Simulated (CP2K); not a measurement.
# CH3NSe (SMILES NC=[Se]) at GFN1-xTB

Aim: the energy change on altering one bond length of CH3NSe at GFN1-xTB, from 2 runs. 

Program for the calculation: CP2K 2026.2.

2 further runs of the same task are left out: 2 set aside as unsound or not needed.

**1. Starting point**

The species is CH3NSe (6 atoms), meant as a singlet with charge 0. SMILES: `NC=[Se]`. The shape comes from GFN2-xTB, which is rough for such elements, and wasn't checked as a minimum. This is one conformer, not always the lowest.

Bond lengths: N1–C2 1.331 Å, C2–Se3 1.770 Å, N1–H4 1.006 Å, N1–H5 1.009 Å, C2–H6 1.086 Å. Angles: N1–C2–Se3 124.5°, N1–C2–H6 115.2°, Se3–C2–H6 120.3°, C2–N1–H4 122.5°, C2–N1–H5 118.7°, H4–N1–H5 118.8°.

**2. Energy and gradient at GFN1-xTB**

The input, run.inp:

```
&GLOBAL
  PROJECT run
  RUN_TYPE ENERGY_FORCE
  PRINT_LEVEL MEDIUM
&END GLOBAL
&FORCE_EVAL
  METHOD QUICKSTEP
  &DFT
    &QS
      METHOD XTB
      EPS_DEFAULT 1.0E-10
      &XTB
        GFN_TYPE 1
        CHECK_ATOMIC_CHARGES F
      &END XTB
    &END QS
    &POISSON
      PERIODIC NONE
      POISSON_SOLVER ANALYTIC
    &END POISSON
    &SCF
      SCF_GUESS ATOMIC
      EPS_SCF 1.0E-07
      MAX_SCF 150
      &DIAGONALIZATION
        ALGORITHM STANDARD
      &END DIAGONALIZATION
      &MIXING
        METHOD BROYDEN_MIXING
        ALPHA 0.2
        NBUFFER 8
      &END MIXING
    &END SCF
    &PRINT
      &MOMENTS
        PERIODIC F
        REFERENCE COM
        MAX_MOMENT 1
      &END MOMENTS
      &MO ON
        ENERGIES T
        OCCUPATION_NUMBERS T
        NDIGITS 6
        &EACH
          QS_SCF 0
        &END EACH
        ADD_LAST NUMERIC
      &END MO
      &HIRSHFELD OFF
      &END HIRSHFELD
    &END PRINT
  &END DFT
  &SUBSYS
    &CELL
      ABC 18.7 17.6 18.2
      PERIODIC NONE
    &END CELL
    &COORD
      UNIT bohr
      N     -0.3845593    -0.7814962     1.1028253
      C      0.0231869     0.6799235    -0.9035159
      Se     3.0397756     1.3175926    -2.1986208
      H     -2.1285497    -1.1181698     1.7829188
      H      1.1098362    -1.5965351     1.9604586
      H     -1.6597087     1.4986851    -1.7440660
    &END COORD
    &TOPOLOGY
      &CENTER_COORDINATES
      &END CENTER_COORDINATES
    &END TOPOLOGY
  &END SUBSYS
  &PRINT
    &FORCES ON
    &END FORCES
  &END PRINT
&END FORCE_EVAL
```

Started as:

```sh
$ OMP_NUM_THREADS=1 cp2k.psmp -i run.inp > run.out 2>&1
```

Output:

```text
CP2K| version string:                                       CP2K version 2026.2
[...]
 GLOBAL| Method name                                                        CP2K
[...]
 GLOBAL| Run type                                                   ENERGY_FORCE
[...]
                             - Atoms:                                          6
[...]
                             - Spherical basis functions:                     23
[...]
 Number of electrons:                                                         18
[...]
     1 NoMix/Diag. 0.20E+00    0.0     0.77050351       -10.1958599846 -1.02E+01
[...]
    43 Broy./Diag. 0.20E+00    0.0     0.00000008       -10.2377326819  3.68E-08
  *** SCF run converged in    43 steps ***
[...]
 TB_DIPOLE| Moment [Debye]         -1.45887586      -1.04542760       1.58965154
 TB_DIPOLE| Derivative [a.u.]       0.00000000       0.00000000       0.00000000
[...]
 ENERGY| Total FORCE_EVAL ( QS ) energy [hartree]            -10.237732696899116
 FORCES| Atomic forces [hartree/bohr]
 FORCES|   Atom     x               y               z               |f|
 FORCES|      1 -3.18690723E-03 -1.18539983E-02  1.62786045E-02   2.03879037E-02
 FORCES|      2  5.57539704E-03  1.26864530E-02 -1.77839799E-02   2.25455336E-02
 FORCES|      3  1.93302126E-03 -1.24068363E-03  1.42008396E-03   2.70046394E-03
 FORCES|      4  2.79865770E-03  4.18868567E-04 -8.86014573E-04   2.96529216E-03
 FORCES|      5 -3.13013692E-03  1.62811198E-03 -1.77213956E-03   3.94828879E-03
 FORCES|      6 -3.99003184E-03 -1.63875171E-03  2.74344554E-03   5.11198149E-03
 FORCES| Sum    -1.64798730E-17 -6.50521303E-17 -9.62771529E-17
 FORCES| Total atomic force                                       1.17356960E-16
[...]
```

Run time: 0.56 s. Hardware: 1 thread of Arm Neoverse N1, shared host; peak memory 0.15 GiB.

**3. The distorted shape at the same level**

Edit run.inp of step 2 so:

```diff
@@ -8,2 +8,5 @@
   &DFT
+    CHARGE 0
+    MULTIPLICITY 1
+    # Quickstep
     &QS
@@ -16,2 +19,3 @@
     &END QS
+    # isolated system
     &POISSON
@@ -33,2 +37,3 @@
     &END SCF
+    # extra output
     &PRINT
@@ -54,3 +59,3 @@
     &CELL
-      ABC 18.7 17.6 18.2
+      ABC [angstrom] 18.8 17.9 18.6
       PERIODIC NONE
@@ -59,7 +64,7 @@
       UNIT bohr
-      N     -0.3845593    -0.7814962     1.1028253
+      N     -0.5272714    -1.2929941     1.8050456
       C      0.0231869     0.6799235    -0.9035159
       Se     3.0397756     1.3175926    -2.1986208
-      H     -2.1285497    -1.1181698     1.7829188
-      H      1.1098362    -1.5965351     1.9604586
+      H     -2.2712618    -1.6296677     2.4851391
+      H      0.9671240    -2.1080330     2.6626789
       H     -1.6597087     1.4986851    -1.7440660
@@ -71,2 +76,3 @@
   &END SUBSYS
+  # extra output
   &PRINT
```

Started as:

```sh
$ OMP_NUM_THREADS=1 cp2k.psmp -i run.inp > run.out 2>&1
```

Output:

```text
CP2K| version string:                                       CP2K version 2026.2
[...]
 GLOBAL| Method name                                                        CP2K
[...]
 GLOBAL| Run type                                                   ENERGY_FORCE
[...]
                             - Atoms:                                          6
[...]
                             - Spherical basis functions:                     23
[...]
 Number of electrons:                                                         18
[...]
     1 NoMix/Diag. 0.20E+00    0.0     1.47651793       -10.0993310711 -1.01E+01
[...]
    32 Broy./Diag. 0.20E+00    0.0     0.00000004       -10.1640147296  1.37E-07
  *** SCF run converged in    32 steps ***
[...]
 TB_DIPOLE| Moment [Debye]         -0.29530155      -0.12325357       0.18997679
 TB_DIPOLE| Derivative [a.u.]       0.00000000       0.00000000       0.00000000
[...]
 ENERGY| Total FORCE_EVAL ( QS ) energy [hartree]            -10.164014731688297
 FORCES| Atomic forces [hartree/bohr]
 FORCES|   Atom     x               y               z               |f|
 FORCES|      1  1.60015462E-02  5.52790123E-02 -7.53164906E-02   9.47860351E-02
 FORCES|      2  9.01035087E-03 -4.53204840E-02  5.87171356E-02   7.47183693E-02
 FORCES|      3 -2.24178468E-02 -1.03524644E-02  1.71399799E-02   3.00584811E-02
 FORCES|      4  3.60394247E-03  5.07913972E-03 -7.47803152E-03   9.73175303E-03
 FORCES|      5 -2.80847431E-03  6.20260227E-03 -8.08016432E-03   1.05664023E-02
 FORCES|      6 -3.38951842E-03 -1.08878058E-02  1.50175710E-02   1.88563143E-02
 FORCES| Sum     2.02095285E-16  7.45931095E-17 -4.33680869E-17
 FORCES| Total atomic force                                       2.19744004E-16
[...]
```

Run time: 0.54 s. Hardware: 1 thread of Arm Neoverse N1, shared host; peak memory 0.15 GiB.

**4. Summary of results**

At GFN1-xTB:

| quantity | value |
| --- | --- |
| first shape: total energy | -10.23773 Eh |
| first shape: dipole moment (from atomic charges alone) | 2.40 D |
| first shape: HOMO energy | -9.10 eV |
| first shape: dispersion energy | -3.99 kJ/mol |
| first shape: largest force on an atom | 1.159 eV/Å |
| distorted shape: total energy | -10.16401 Eh |
| distorted shape: dipole moment (from atomic charges alone) | 0.37 D |
| distorted shape: HOMO energy | -10.24 eV |
| distorted shape: dispersion energy | -3.89 kJ/mol |
| distorted shape: largest force on an atom | 4.874 eV/Å |
| energy change with the N1–C2 bond stretched from 1.331 to 1.797 Å | 2.006 eV |

In words: With the N1–C2 bond stretched from 1.331 to 1.797 Å the energy rises by 2.01 eV (194 kJ/mol). The first shape isn't relaxed at this level, so the change isn't measured from a minimum. The largest force (first shape) is 1.16 eV/Å: the shape isn't a stationary point for this species at this level. The dipole (first shape) comes from point charges on the atoms alone, without atomic dipoles, so it is partial. The dipole (distorted shape) comes from point charges on the atoms alone, without atomic dipoles, so it is partial.
